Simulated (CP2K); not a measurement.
# A workflow on CH4ClFSi (SMILES FC([SiH3])Cl), part 3 of 3

CP2K 2026.2.

## 4. A saddle-point search at PDG (run 3)

The input, gas.inp:

```
&GLOBAL
   PROJECT gas
   RUN_TYPE GEO_OPT
   PRINT_LEVEL LOW
&END

&FORCE_EVAL
   METHOD QUICKSTEP
   &DFT
      CHARGE 0
      MULTIPLICITY 1
      &QS
         METHOD PDG
         EPS_DEFAULT 1.0E-10
         &SE
            &COULOMB
               CUTOFF [angstrom] 50
               RC_RANGE [angstrom] 0
            &END
            &EXCHANGE
               CUTOFF [angstrom] 50
               RC_RANGE [angstrom] 0
            &END
         &END
      &END
      &POISSON
         PERIODIC NONE
         POISSON_SOLVER ANALYTIC
      &END
      &SCF
         SCF_GUESS ATOMIC
         EPS_SCF 1.0E-08
         MAX_SCF 100
         ADDED_MOS 2
         &DIAGONALIZATION
            ALGORITHM STANDARD
         &END
         &MIXING
            METHOD DIRECT_P_MIXING
            ALPHA 0.4
         &END
      &END
      &PRINT
         &MOMENTS
            PERIODIC F
            REFERENCE COM
            MAX_MOMENT 1
         &END
         &MULLIKEN OFF
         &END
         &HIRSHFELD OFF
         &END
      &END
   &END
   &SUBSYS
      &CELL
         ABC [angstrom] 15.1 14.9 15.5
         PERIODIC NONE
      &END
      &COORD
         SCALED T
         F    0.39811570   0.57631326   0.51413445
         C    0.47431285   0.54020433   0.47571581
         Si   0.53816907   0.46364265   0.55004813
         Cl   0.43985040   0.47472010   0.38706768
         H    0.51514325   0.59777735   0.45200819
         H    0.58116762   0.51943762   0.61293232
         H    0.60188430   0.41758426   0.49744368
         H    0.47778980   0.40222265   0.59038019
      &END
   &END
&END

&MOTION
   &GEO_OPT
      TYPE TRANSITION_STATE
      OPTIMIZER CG
      MAX_ITER 60
      MAX_FORCE 6.0E-4
      RMS_FORCE 4.0E-4
      &CG
         &LINE_SEARCH
            TYPE 2PNT
            &2PNT
               MAX_ALLOWED_STEP 0.15
               LINMIN_GRAD_ONLY T
            &END
         &END
      &END
      &TRANSITION_STATE
         METHOD DIMER
         &DIMER
            DR [angstrom] 0.01
            INTERPOLATE_GRADIENT T
            ANGLE_TOLERANCE [deg] 5.0
            &ROT_OPT
               OPTIMIZER CG
               MAX_ITER 10
               &CG
                  &LINE_SEARCH
                     TYPE 2PNT
                     &2PNT
                        MAX_ALLOWED_STEP 0.15
                     &END
                  &END
               &END
            &END
            &DIMER_VECTOR
                -0.02546  -0.03005   0.00837
                -0.00995   0.00102   0.00888
                -0.00150   0.00283   0.00349
                 0.01886   0.01277  -0.01119
                -0.02198   0.01753   0.02596
                 0.48210   0.15134  -0.27413
                -0.30691  -0.45043  -0.17845
                -0.17634   0.30763   0.45928
            &END
         &END
      &END
   &END
   &PRINT
      &TRAJECTORY
         &EACH
            GEO_OPT 1
         &END
      &END
      &FORCES ON
         &EACH
            GEO_OPT 1
         &END
      &END
      &RESTART OFF
      &END
      &RESTART_HISTORY OFF
      &END
   &END
&END
```

Launch:

```bash
$ OMP_NUM_THREADS=1 cp2k.psmp -i gas.inp > gas.out 2>&1
```

What it wrote:

```text
CP2K| version string:                                       CP2K version 2026.2
 CP2K| Input file name                                                   gas.inp

 GLOBAL| Basis set file name                                           BASIS_SET
 GLOBAL| Potential file name                                           POTENTIAL
 GLOBAL| Coordinate file name                                      __STD_INPUT__
 GLOBAL| Method name                                                        CP2K
 GLOBAL| Project name                                                        gas
 GLOBAL| Run type                                                        GEO_OPT
 GLOBAL| FFT library                                                       FFTW3
 GLOBAL| Diagonalization library                                       ScaLAPACK
 GLOBAL| Global print level                                                  LOW
 GLOBAL| Total number of message passing processes                             1
 GLOBAL| Number of threads for this process                                    1
 GLOBAL| CPU model name                                                  UNKNOWN

 GENERATE|  Preliminary Number of Bonds generated:                             0
 GENERATE|  Achieved consistency in connectivity generation.

                                   2008 - 2015

 SEMIEMPIRICAL|                             Coulomb Integral cutoff/taper values
 SEMIEMPIRICAL| Cutoff [a.u.]                                             94.486
 SEMIEMPIRICAL| Taper  [a.u.]                                             94.486
 SEMIEMPIRICAL| Range  [a.u.]                                              0.000

 SEMIEMPIRICAL|                            Exchange Integral cutoff/taper values
 SEMIEMPIRICAL| Cutoff [a.u.]                                             94.486
 SEMIEMPIRICAL| Taper  [a.u.]                                             94.486
 SEMIEMPIRICAL| Range  [a.u.]                                              0.000

 TOTAL NUMBERS AND MAXIMUM NUMBERS

  Total number of            - Atomic kinds:                                   5
                             - Atoms:                                          8
                             - Shell sets:                                    12
                             - Shells:                                        12
                             - Primitive Cartesian functions:                 72
                             - Cartesian basis functions:                     20
                             - Spherical basis functions:                     20

  Maximum angular momentum of the orbital basis functions:                     1

 SCF PARAMETERS         Density guess:                                    ATOMIC
                        --------------------------------------------------------
                        max_scf:                                             100
                        max_scf_history:                                       0
                        max_diis:                                              4
                        --------------------------------------------------------
                        eps_scf:                                        1.00E-08
                        eps_scf_history:                                0.00E+00
                        eps_diis:                                       1.00E-01
                        eps_eigval:                                     1.00E-05
                        --------------------------------------------------------
                        level_shift [a.u.]:                             0.000000
                        added MOs                                         2    0
                        --------------------------------------------------------
                        Mixing method:                           DIRECT_P_MIXING
                        --------------------------------------------------------
                        No outer SCF

 DIMER| Initial dimer vector read from input DIMER_VECTOR section

 DIMER| Dimension of dimer vector (natom * 3)                                 24
 DIMER|    -0.025460      -0.030050       0.008370
 DIMER|    -0.009950       0.001020       0.008880
 DIMER|    -0.001500       0.002830       0.003490
[... 4 lines of this table left out ...]
 DIMER|    -0.176340       0.307630       0.459280

 DIMER| Overall translation to be removed from the initial dimer vector
 DIMER|    -0.041180       0.012640       0.042210
 DIMER| Norm of dimer vector to be normalized by rescaling              0.999873

 *******************************************************************************
 ***                     STARTING GEOMETRY OPTIMIZATION                      ***
 ***                           CONJUGATE GRADIENTS                           ***
 *******************************************************************************

 Extrapolation method: initial_guess

 Number of electrons:                                                         26
 Number of occupied orbitals:                                                 13
 Number of molecular orbitals:                                                15

 Number of orbital functions:                                                 20
 Number of independent orbital functions:                                     20

 SCF WAVEFUNCTION OPTIMIZATION

[... 49 lines left out ...]
 SE_DIPOLE| Derivative [a.u.]       0.00000000       0.00000000       0.00000000
[... 55 lines left out ...]
 SE_DIPOLE| Derivative [a.u.]       0.00000000       0.00000000       0.00000000
[... 70 lines left out ...]
 SE_DIPOLE| Derivative [a.u.]       0.00000000       0.00000000       0.00000000
[... 71 lines left out ...]
 SE_DIPOLE| Moment [a.u.]          -0.83212757       0.03057577      -0.36421697
[... 96 lines left out ...]
  Total energy [eV]:                                        -1003.88926589012522
[... 71 lines left out ...]
  Total energy [eV]:                                        -1003.88926589012488
[... 31 lines left out ...]
 OPT| Maximum step size is converged                                          NO
[... 52 lines left out ...]
  *** SCF run converged in    23 steps ***
[... 54 lines left out ...]
  *** SCF run converged in    17 steps ***
[... 61 lines left out ...]
  *** SCF run converged in    16 steps ***
[... 30 lines left out ...]
 OPT| Angle step size is converged                                           YES
[... 76 lines left out ...]
 SE_DIPOLE| Derivative [a.u.]       0.00000000       0.00000000       0.00000000
[... 68 lines left out ...]
 SE_DIPOLE| Derivative [a.u.]       0.00000000       0.00000000       0.00000000
[... 34 lines left out ...]
 OPT| Convergence limit for RMS gradient                            0.0004000000
[... 58 lines left out ...]
 SE_DIPOLE| Moment [Debye]         -2.10642979       0.05625373      -0.99651841
[... 54 lines left out ...]
 SE_DIPOLE| Moment [Debye]         -2.10678427       0.05668656      -0.99690796
[... 62 lines left out ...]
 SE_DIPOLE| Moment [Debye]         -2.09435785       0.04522174      -1.01108772
[... 92 lines left out ...]
 SE_DIPOLE| Dipole type                                             non-periodic
[... 79 lines left out ...]
 SE_DIPOLE| Dipole type                                             non-periodic
[... 30 lines left out ...]
 OPT| RMS step size is converged                                              NO
[... 90 lines left out ...]
  Step     Update method      Time    Convergence         Total energy    Change
[... 74 lines left out ...]
  Step     Update method      Time    Convergence         Total energy    Change
[... 57 lines left out ...]
 OPT| Total energy [hartree]                                        0.0034726164
[... 18 lines left out ...]
 OPT| RMS gradient is converged                                               NO
[... 50 lines left out ...]
 SE_DIPOLE| Derivative [a.u.]       0.00000000       0.00000000       0.00000000
[... 54 lines left out ...]
 SE_DIPOLE| Derivative [a.u.]       0.00000000       0.00000000       0.00000000
[... 68 lines left out ...]
 SE_DIPOLE| Derivative [a.u.]       0.00000000       0.00000000       0.00000000
[... 89 lines left out ...]
 SE_DIPOLE| Moment [a.u.]          -0.39237708       0.07961054      -0.97441423
[... 72 lines left out ...]
 SE_DIPOLE| Moment [a.u.]          -0.39237707       0.07961050      -0.97441419
[... 32 lines left out ...]
 OPT| Convergence limit for maximum gradient                        0.0006000000
[... 59 lines left out ...]
 SE_DIPOLE| Dipole type                                             non-periodic
[... 54 lines left out ...]
 SE_DIPOLE| Dipole type                                             non-periodic
[... 59 lines left out ...]
 SE_DIPOLE| Dipole type                                             non-periodic
[... 84 lines left out ...]
  Total energy [eV]:                                        -1003.17413890067860
[... 74 lines left out ...]
  Total energy [eV]:                                        -1003.17413890067860
[... 31 lines left out ...]
 OPT| Maximum step size is converged                                          NO
[... 47 lines left out ...]
  *** SCF run converged in    18 steps ***
[... 54 lines left out ...]
  *** SCF run converged in    17 steps ***
[... 64 lines left out ...]
  *** SCF run converged in    19 steps ***
[... 30 lines left out ...]
 OPT| Angle step size is converged                                           YES
[... 75 lines left out ...]
 SE_DIPOLE| Derivative [a.u.]       0.00000000       0.00000000       0.00000000
[... 25 lines left out ...]
 Number of molecular orbitals:                                                15

 Number of orbital functions:                                                 20
 Number of independent orbital functions:                                     20

 SCF WAVEFUNCTION OPTIMIZATION

  Step     Update method      Time    Convergence         Total energy    Change
  ------------------------------------------------------------------------------
     1 P_Mix/Diag. 0.40E+00    0.0     0.02116662       -36.8630412862 -3.69E+01
     2 P_Mix/Diag. 0.40E+00    0.0     0.01596448       -36.8637126521 -6.71E-04
     3 DIIS/Diag.  0.17E-02    0.0     0.02045701       -36.8642385091 -5.26E-04
     4 DIIS/Diag.  0.64E-03    0.0     0.00150006       -36.8654764111 -1.24E-03
     5 DIIS/Diag.  0.89E-03    0.0     0.00102911       -36.8654665769  9.83E-06
     6 DIIS/Diag.  0.73E-03    0.0     0.00457184       -36.8654733822 -6.81E-06
     7 DIIS/Diag.  0.16E-04    0.0     0.00007001       -36.8654863550 -1.30E-05
     8 DIIS/Diag.  0.73E-05    0.0     0.00003223       -36.8654863609 -5.89E-09
     9 DIIS/Diag.  0.17E-05    0.0     0.00000514       -36.8654863620 -1.13E-09
    10 DIIS/Diag.  0.52E-06    0.0     0.00000244       -36.8654863620 -4.46E-11
    11 DIIS/Diag.  0.10E-06    0.0     0.00000031       -36.8654863620 -4.68E-12
    12 DIIS/Diag.  0.11E-06    0.0     0.00000013       -36.8654863620 -6.39E-14
    13 DIIS/Diag.  0.94E-07    0.0     0.00000040       -36.8654863620 -3.55E-14
    14 DIIS/Diag.  0.24E-07    0.0     0.00000018       -36.8654863620 -1.71E-13
    15 DIIS/Diag.  0.44E-07    0.0     0.00000005       -36.8654863620  5.68E-14
    16 DIIS/Diag.  0.38E-07    0.0     0.00000005       -36.8654863620  2.13E-14
    17 DIIS/Diag.  0.28E-07    0.0     0.00000005       -36.8654863620 -2.13E-14
    18 DIIS/Diag.  0.19E-07    0.0     0.00000002       -36.8654863620 -4.26E-14
    19 DIIS/Diag.  0.19E-07    0.0     0.00000002       -36.8654863620  2.84E-14
    20 DIIS/Diag.  0.16E-07    0.0     0.00000002       -36.8654863620 -2.84E-14
    21 DIIS/Diag.  0.12E-07    0.0     0.00000001       -36.8654863620  3.55E-14
    22 DIIS/Diag.  0.10E-07    0.0     6.8910E-09       -36.8654863620 -1.42E-14

  *** SCF run converged in    22 steps ***

  Core-core repulsion energy [eV]:                           1445.22449872180027
  Core Hamiltonian energy [eV]:                             -1600.24206727157116
  Two-electron integral energy [eV]:                        -1696.28666381291396
  Electronic energy [eV]:                                   -2448.38539917802836

  Total energy [eV]:                                        -1003.16090045622775

  Atomic reference energy [eV]:                              1004.14626473921680
  Heat of formation [kcal/mol]:                                22.72304198005450

 SE_DIPOLE| Dipole type                                             non-periodic
 SE_DIPOLE| Moment [a.u.]          -0.37149636       0.09644147      -0.98470070
 SE_DIPOLE| Moment [Debye]         -0.94424947       0.24512975      -2.50285929
 SE_DIPOLE| Derivative [a.u.]       0.00000000       0.00000000       0.00000000

 ENERGY| Total FORCE_EVAL ( QS ) energy [hartree]            -36.865486362044265
 DIMER| Correcting gradients for Translation with standard method

 ROT| Rotational analysis information
 ROT| Principal axes and moments of inertia [a.u.]
 ROT|                           1                   2                   3
 ROT| Eigenvalues      4.49291308357E+01   6.41339389053E+01   6.96179850761E+01
 ROT|      x             -0.494008669644     -0.869425209420     -0.007432330847
 ROT|      y              0.534901664007     -0.310648793868      0.785733756887
 ROT|      z             -0.685445580743      0.384183721796      0.618520188633
 ROT| Number of rotovibrational vectors                                        6

 OPT| **************************************************************************
 OPT| Step number                                                             60
 OPT| Optimization method                                                     SD
 OPT| Total energy [hartree]                                        0.0027959297
 OPT| Effective energy change [hartree]                            -0.0005498987
 OPT| Decrease in energy                                                      NO
 OPT| Used time [s]                                                        0.193
 OPT|
 OPT| Maximum step size                                             0.0596099766
 OPT| Convergence limit for maximum step size                       0.0030000000
 OPT| Maximum step size is converged                                          NO
 OPT|
 OPT| RMS step size                                                 0.0306186218
 OPT| Convergence limit for RMS step size                           0.0015000000
 OPT| RMS step size is converged                                              NO
 OPT|
 OPT| Maximum gradient                                              0.0006034368
 OPT| Convergence limit for maximum gradient                        0.0006000000
 OPT| Maximum gradient is converged                                           NO
 OPT|
 OPT| RMS gradient                                                  0.0003099549
 OPT| Convergence limit for RMS gradient                            0.0004000000
 OPT| RMS gradient is converged                                              YES
 OPT| **************************************************************************
 OPT| Estimated peak process memory after this step [MiB]                    139

 *** MAXIMUM NUMBER OF OPTIMIZATION STEPS REACHED ***
 ***        EXITING GEOMETRY OPTIMIZATION         ***

 write_final_structure: Optimization not yet converged, writing XYZ file anyway:
  gas-FINAL-1_60.xyz

 write_final_structure: Optimization not yet converged, writing CIF file anyway:
  gas-FINAL-1_60.cif

 write_final_structure: Done!

 MEMORY| Estimated peak process memory [MiB]                                 139

 -------------------------------------------------------------------------------
 -                                                                             -
 -                                T I M I N G                                  -
 -                                                                             -
 -------------------------------------------------------------------------------
 SUBROUTINE                       CALLS  ASD         SELF TIME        TOTAL TIME
                                MAXIMUM       AVERAGE  MAXIMUM  AVERAGE  MAXIMUM
 CP2K                                 1  1.0    0.003    0.003   12.487   12.487
 cp_geo_opt                           1  2.0    0.000    0.000   12.478   12.478
 geoopt_cg                           61  7.9    0.003    0.003   12.478   12.478
[... 6 lines of this table left out ...]
 scf_env_do_scf                     301 13.2    0.011    0.011   11.032   11.032
 scf_env_do_scf_inner_loop         6756 14.0    0.341    0.341   11.019   11.019
 cg_linmin                          121  7.5    0.000    0.000    7.840    7.840
 qs_scf_new_mos                    6756 15.0    0.057    0.057    7.702    7.702
 tslmin_2pnt                         60  6.0    0.001    0.001    5.556    5.556
 calculate_dm_sparse               7056 16.0    0.032    0.032    5.117    5.117
 -------------------------------------------------------------------------------

 -------------------------------------------------------------------------------
```

Run time: 13 s. Hardware: 1 thread of Arm Neoverse N1, shared host; peak memory 0.14 GiB.

No converged result was reached.

## 5. Results

This closing draws on all 3 parts.

```
                                                           quantity                      value
                                run 1, PDG: total energy at the end               -36.89330 Eh
run 1, PDG: dipole moment (of the density that the program reports)                     2.33 D
                                      run 1, PDG: heat of formation               5.3 kcal/mol
                             run 2, PDG: lowest harmonic wavenumber                    77 cm⁻¹
                            run 2, PDG: highest harmonic wavenumber                  2802 cm⁻¹
                                      run 2, PDG: zero-point energy               112.4 kJ/mol
                                                         run 3, PDG  no result (not converged)
```

The optimisation (run 1, PDG) took 10 steps and changed the energy by -0.262 eV. All 18 modes (run 2, PDG) are real, so the shape is a minimum at this level. 1 of the 3 runs did not end normally.
